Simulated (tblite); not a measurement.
# C5H16Si2: the cost of one run

Programs: tblite 0.8.0 and PySCF 2.14.0, with density-fitted response routines of our own. Each step states its level of theory. These are calculated values for one molecule, in the gas phase or a continuum, unless marked as measured. Atoms count from 0, in the outputs and in this text.

## (1) Starting geometry

23 atoms, charge 0, multiplicity 1; geometry from: force field or distance geometry start.

Bonds of the start (Å): C0–C1 1.52, C1–C2 1.51, C1–Si3 1.85, Si3–C4 1.84, C4–C5 1.51, C5–Si6 1.87, C0–H7 1.11, C0–H8 1.12, C0–H9 1.11, C1–H10 1.10, C2–H11 1.10, C2–H12 1.12, C2–H13 1.13, Si3–H14 1.49, Si3–H15 1.46, C4–H16 1.13, C4–H17 1.11, C5–H18 1.12, C5–H19 1.09, Si6–H20 1.49, Si6–H21 1.46, Si6–H22 1.49.

## (2) Relaxing the molecule with GFN2-xTB

The job: settings as JSON, then the geometry in Å.

```
{"job": {"kind": "relax", "xc": "GFN2-xTB", "basis": "xTB"}, "charge": 0, "multiplicity": 1}
C     -2.816700    -0.838900    -0.398700
C     -1.566100    -0.372700     0.329900
C     -2.041900     0.489600     1.475100
Si    -0.561400     0.544300    -0.927300
C      1.225400     0.715100    -0.503900
C      1.880500    -0.549500    -0.005100
Si     3.676100    -0.146200     0.343600
H     -2.456000    -1.483300    -1.222000
H     -3.250400     0.063000    -0.890400
H     -3.549700    -1.332800     0.269900
H     -0.969200    -1.208900     0.727800
H     -1.309200     1.258500     1.778500
H     -2.287700    -0.193200     2.322200
H     -3.021000     0.971400     1.182500
H     -1.153000     1.888900    -1.166400
H     -0.728800    -0.190000    -2.176100
H      1.764600     0.978500    -1.464800
H      1.444100     1.555800     0.179900
H      1.407400    -0.774400     0.987900
H      1.798100    -1.397200    -0.678700
H      3.900900     1.237700    -0.152100
H      4.614500    -1.084300    -0.255100
H      3.994900    -0.104200     1.799300
```

The run is started by

```sh
$ OMP_NUM_THREADS=1 python probes_run.py task.json out
```

One launch serves the whole session: the jobs run in the order shown.

**Question.** How long does this first job take on 1 thread of Intel Xeon at 2.70GHz, shared host?

About 1.6 s.
